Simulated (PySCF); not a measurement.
# C6H2FNO2: a tour of settings

Which settings matter for C6H2FNO2 (`N#CC1=CC(=O)[C@H](F)C1=O`), and how do bad ones show?

Programs: PySCF 2.14.0, with density-fitted response routines of our own. Each step states its level of theory. These are calculated values for one molecule in the gas phase, unless marked as measured. Atoms are numbered from 0 throughout.

### 1 The starting structure

12 atoms, charge 0, multiplicity 1; geometry from: GFN2-xTB.

Bonds of the start (Å): N0–C1 1.15, C1–C2 1.41, C2–C3 1.35, C3–C4 1.48, C4–O5 1.20, C4–C6 1.54, C6–F7 1.36, C6–C8 1.54, C8–O9 1.19, C8–C2 1.50, C3–H10 1.08, C6–H11 1.10.

### 2 TDDFT and polarisability: B97-2/def2-SVPD

Job settings and geometry (Å):

```
{"job": {"kind": "uv", "xc": "B97-2", "basis": "def2-SVPD", "nstates": 12, "ntriplets": 2, "tda": true, "scf": {"damp": 0.2}}, "charge": 0, "multiplicity": 1}
N      3.482307    -0.050462    -0.652210
C      2.362457     0.021103    -0.423226
C      0.983717     0.096286    -0.146087
C      0.234936     1.213451    -0.075233
C     -1.175385     0.897587     0.234599
O     -2.041503     1.656190     0.557263
C     -1.296115    -0.629002     0.076646
F     -2.087944    -1.207092     1.022003
C      0.155729    -1.126096     0.128656
O      0.535139    -2.230483     0.366852
H      0.579637     2.225355    -0.209622
H     -1.731776    -0.867522    -0.905666
```

With the program's defaults for keys left out, this is: TDA B97-2/def2-SVPD, vertical, gas phase, core orbitals frozen in the response.

On the command line:

```sh
> OMP_NUM_THREADS=1 python probes_run.py task.json out
```

This one command runs all jobs of the session in turn.

Log, cut to the lines that bear on the results:

```text
damping 0.20 in the first 6 cycles
final grid: 123008 points
cycle   1  E = -533.9414896037  dE =  2.038e+00  |g| = 1.244e+00  |ddm| = 6.422e+00
cycle   2  E = -533.0987930406  dE =  8.427e-01  |g| = 2.400e+00  |ddm| = 6.169e+00
cycle   3  E = -531.8878074495  dE =  1.211e+00  |g| = 3.327e+00  |ddm| = 8.525e+00
cycle   4  E = -522.9100903967  dE =  8.978e+00  |g| = 6.779e+00  |ddm| = 2.882e+01
cycle   5  E = -495.6049977572  dE =  2.731e+01  |g| = 9.327e+00  |ddm| = 2.218e+02
cycle   6  E = -384.4415203735  dE =  1.112e+02  |g| = 1.987e+01  |ddm| = 6.900e+02
cycle   7  E = -364.0400383393  dE =  2.040e+01  |g| = 1.894e+01  |ddm| = 6.893e+02
cycle   8  E = -460.3854787401  dE = -9.635e+01  |g| = 1.051e+01  |ddm| = 1.402e+02
cycle   9  E = -430.0992572429  dE =  3.029e+01  |g| = 1.587e+01  |ddm| = 1.444e+02
cycle  10  E = -504.5616962693  dE = -7.446e+01  |g| = 6.508e+00  |ddm| = 9.993e+01
[... 9 cycles left out ...]
cycle  20  E = -534.2644764126  dE = -6.676e-04  |g| = 1.570e-02  |ddm| = 8.961e-02
cycle  21  E = -534.2645281629  dE = -5.175e-05  |g| = 4.854e-03  |ddm| = 3.537e-02
cycle  22  E = -534.2645324110  dE = -4.248e-06  |g| = 3.319e-03  |ddm| = 1.388e-02
cycle  23  E = -534.2645343810  dE = -1.970e-06  |g| = 1.588e-03  |ddm| = 6.834e-03
cycle  24  E = -534.2645349812  dE = -6.002e-07  |g| = 2.575e-04  |ddm| = 3.063e-03
cycle  25  E = -534.2645350160  dE = -3.481e-08  |g| = 1.436e-04  |ddm| = 9.744e-04
cycle  26  E = -534.2645350228  dE = -6.782e-09  |g| = 5.256e-05  |ddm| = 3.801e-04
cycle  27  E = -534.2645350220  dE =  8.441e-10  |g| = 9.128e-05  |ddm| = 2.154e-04
cycle  28  E = -534.2645350236  dE = -1.674e-09  |g| = 1.758e-05  |ddm| = 1.447e-04
cycle  29  E = -534.2645350237  dE = -6.787e-11  |g| = 5.918e-06  |ddm| = 3.115e-05
converged SCF energy = -534.2645350237

Static polarisability (au): isotropic 80.381, principal 47.521 77.670 115.954

Singlet excitations
state   eV       nm        f      main configurations
  1   2.7084    457.8   0.00001   H->L 0.98
  2   3.4701    357.3   0.00056   H-1->L 0.93
  3   4.5443    272.8   0.00049   H->L+1 0.87
  4   5.2746    235.1   0.00699   H-3->L 0.73, H-1->L+1 0.18
  5   5.3799    230.5   0.03476   H-1->L+1 0.58, H-3->L 0.23, H-2->L 0.09
  6   5.4526    227.4   0.35705   H-2->L 0.69, H-1->L+1 0.10
  7   5.9324    209.0   0.01715   H-4->L 0.83
  8   6.0484    205.0   0.01134   H-5->L 0.74, H-4->L 0.13
  9   6.4204    193.1   0.06207   H-2->L+1 0.58, H-7->L 0.23, H-6->L 0.12
 10   6.4609    191.9   0.00579   H->L+2 0.79
 11   6.5649    188.9   0.03158   H-7->L 0.68, H-2->L+1 0.15
 12   6.6595    186.2   0.08807   H-6->L 0.57, H-2->L+1 0.10, H-5->L 0.09

Triplet excitations (Tamm-Dancoff, eV): 2.3499 3.0730
```

Wall time 87 s (1 thread of Intel Xeon Platinum 8259CL at 2.50GHz, shared host); peak memory 0.88 GiB.

The orbitals next to the gap, with their largest atomic shares:

| orbital | eV | atoms |
| --- | --- | --- |
| HOMO−3 | -10.72 | N0 46 %, C1 37 %, O9 5 % |
| HOMO−2 | -9.49 | N0 21 %, C3 21 %, C2 18 % |
| HOMO−1 | -9.02 | O9 28 %, O5 26 %, C6 8 % |
| HOMO | -8.22 | O5 31 %, O9 26 %, C6 13 % |
| LUMO | -4.22 | C3 22 %, C2 20 %, O5 14 % |
| LUMO+1 | -2.27 | C8 24 %, O9 19 %, C6 10 % |
| LUMO+2 | -0.58 | N0 19 %, C4 18 %, C1 16 % |

With each of the 12 states as a Gaussian band of 0.4 eV half-width at 1/e, the curve within the window shown has maxima at 227 nm (ε 16,000), 189 nm (ε 7,200) L/(mol cm). Beyond the last state computed it falls off for lack of states. The curve at chosen wavelengths:

(nm, ε (L/mol/cm)): (178, 2977), (194, 6484), (211, 6764), (227, 16270), (243, 7726), (260, 963), (276, 79), (293, 13), (309, 7), (325, 12), (342, 20), (358, 23), (374, 20), (391, 13), (407, 8), (423, 4), (440, 2), (456, 1), (472, 1), (489, 0), (505, 0), (522, 0), (538, 0), (554, 0), (571, 0), (587, 0)

Ground-state properties from the same run:

| property | computed |
| --- | --- |
| dipole moment (D) | 2.83 |
| polarisability (Å³) | 11.91 |
| HOMO–LUMO gap (eV) | 4.00 |
| −ε(HOMO) (eV) | 8.22 |

### 3 Shielding tensors: OPBE/pcSseg-1

Same as in step 2 but for these lines:

```diff
@@ -1,2 +1,2 @@
-{"job": {"kind": "uv", "xc": "B97-2", "basis": "def2-SVPD", "nstates": 12, "ntriplets": 2, "tda": true, "scf": {"damp": 0.2}}, "charge": 0, "multiplicity": 1}
+{"job": {"kind": "nmr", "xc": "OPBE", "basis": "pcSseg-1", "pop": true, "scf": {"level_shift": 0.1}}, "charge": 0, "multiplicity": 1}
 N      3.482307    -0.050462    -0.652210
```

Method: GIAO OPBE/pcSseg-1 NMR shielding, non-relativistic, gas phase.

Log:

```text
final grid: 123008 points
cycle   1  E = -534.1541086978  dE =  1.952e+00  |g| = 1.342e+00  |ddm| = 3.698e+00
cycle   2  E = -531.7571932669  dE =  2.397e+00  |g| = 3.721e+00  |ddm| = 5.959e+00
cycle   3  E = -534.3963037609  dE = -2.639e+00  |g| = 7.349e-01  |ddm| = 3.856e+00
cycle   4  E = -534.5061142451  dE = -1.098e-01  |g| = 1.766e-01  |ddm| = 7.227e-01
cycle   5  E = -534.5147053541  dE = -8.591e-03  |g| = 4.586e-02  |ddm| = 2.308e-01
cycle   6  E = -534.5153713969  dE = -6.660e-04  |g| = 3.216e-02  |ddm| = 9.783e-02
cycle   7  E = -534.5157177662  dE = -3.464e-04  |g| = 1.002e-02  |ddm| = 5.074e-02
cycle   8  E = -534.5157705718  dE = -5.281e-05  |g| = 5.526e-03  |ddm| = 2.406e-02
cycle   9  E = -534.5157852069  dE = -1.464e-05  |g| = 2.829e-03  |ddm| = 1.261e-02
cycle  10  E = -534.5157899198  dE = -4.713e-06  |g| = 1.284e-03  |ddm| = 6.702e-03
cycle  11  E = -534.5157912561  dE = -1.336e-06  |g| = 6.455e-04  |ddm| = 3.700e-03
cycle  12  E = -534.5157916780  dE = -4.219e-07  |g| = 2.883e-04  |ddm| = 2.095e-03
cycle  13  E = -534.5157917932  dE = -1.152e-07  |g| = 2.599e-04  |ddm| = 1.215e-03
cycle  14  E = -534.5157918416  dE = -4.846e-08  |g| = 7.645e-05  |ddm| = 6.632e-04
cycle  15  E = -534.5157918547  dE = -1.308e-08  |g| = 3.577e-05  |ddm| = 3.750e-04
cycle  16  E = -534.5157918585  dE = -3.776e-09  |g| = 3.898e-05  |ddm| = 2.088e-04
cycle  17  E = -534.5157918600  dE = -1.475e-09  |g| = 2.036e-05  |ddm| = 1.189e-04
cycle  18  E = -534.5157918605  dE = -4.986e-10  |g| = 1.169e-05  |ddm| = 6.928e-05
level shift removed, Fock matrix diagonalised once more
converged SCF energy = -534.5157918605

GIAO shielding tensors (ppm)
atom      isotropic    diamagn.    paramagn.     s11        s22        s33       span
  0 N      -85.936     338.809    -424.745   -235.586   -201.805    179.582    415.168
  1 C       73.782     255.940    -182.158    -31.274    -27.504    280.124    311.397
  2 C       59.777     262.901    -203.124    -48.201     86.358    141.172    189.372
  3 C       41.934     247.765    -205.831    -84.555     69.025    141.331    225.885
  4 C       -4.588     247.578    -252.166    -75.714    -23.908     85.859    161.573
  5 O     -362.433     393.324    -755.757  -1111.712   -350.717    375.131   1486.844
  6 C       97.962     249.492    -151.530     78.077     86.203    129.607     51.529
  7 F      389.900     465.421     -75.521    361.817    395.240    412.644     50.827
  8 C       -0.594     244.562    -245.156    -76.499     -3.398     78.114    154.613
  9 O     -314.026     393.975    -708.000   -970.268   -345.421    373.612   1343.881
 10 H       24.447      30.930      -6.483     19.764     24.356     29.220      9.456
 11 H       26.210      28.058      -1.848     23.457     26.235     28.938      5.481
```

Run time: 66 s. Hardware: 1 thread of Intel Xeon Platinum 8259CL at 2.50GHz, shared host; peak memory 0.84 GiB.

Shifts follow as δ = σ(reference) − σ, with reference shieldings (ppm) from runs at the same level and on the same kind of geometry: 1H TMS 31.67, 13C TMS 187.5, 19F CFCl3 149.1, 15N NH3 266.3, 17O H2O 333.6. The references are single molecules in the gas phase, so shifts against H2O, NH3, PH3, H3PO4 or CFCl3 are not on the usual liquid scales and can be off by tens of ppm.

| atoms | environment | σ (ppm) | δ (ppm) |
| --- | --- | --- | --- |
| C4 | ketone carbonyl carbon | -4.6 | 192.1 |
| C8 | ketone carbonyl carbon | -0.6 | 188.1 |
| C3 | β carbon of a C=C–C=O unit | 41.9 | 145.6 |
| C2 | β carbon of a C=C–C=O unit | 59.8 | 127.7 |
| C1 | nitrile carbon | 73.8 | 113.7 |
| C6 | sp3 CH bonded to F, α to a carbonyl | 98.0 | 89.5 |
| H10 | hydrogen on a β carbon of a C=C–C=O unit | 24.45 | 7.23 |
| H11 | hydrogen on an sp3 CH bonded to F, α to a carbonyl | 26.21 | 5.46 |
| N0 | nitrile nitrogen | -85.9 | 352.2 |
| O5 | ketone oxygen | -362.4 | 696.1 |
| O9 | ketone oxygen | -314.0 | 647.7 |
| F7 | fluorine on an sp3 carbon | 389.9 | -240.8 |

The run also stored atomic charges by several schemes (e):

| atoms | Mulliken | IAO | Hirshfeld | ESP fit |
| --- | --- | --- | --- | --- |
| N0 | -0.24 | -0.17 | -0.15 | -0.39 |
| C1 | 0.26 | 0.15 | 0.08 | 0.43 |
| C2 | -0.31 | -0.06 | 0.03 | -0.19 |
| C3 | 0.07 | -0.13 | 0.01 | -0.26 |
| C4 | 0.27 | 0.33 | 0.14 | 0.57 |
| O5 | -0.29 | -0.32 | -0.18 | -0.40 |
| C6 | 0.17 | 0.06 | 0.04 | -0.08 |
| F7 | -0.27 | -0.26 | -0.08 | -0.15 |
| C8 | 0.35 | 0.34 | 0.14 | 0.54 |
| O9 | -0.27 | -0.31 | -0.17 | -0.38 |

Mayer bond orders: N0–C1 2.91, C1–C2 1.06, C2–C3 1.53, C3–C4 0.95, C4–O5 1.99, C4–C6 0.92, C6–F7 0.94, C6–C8 0.90, C8–O9 2.07, C8–C2 0.87.

Ring of atoms C2, C3, C4, C6, C8: NICS(0) 5.6, NICS(1) -2.4, NICS(1)zz -2.4 ppm (means of both faces).

(Part 1 of 2 ends here.)
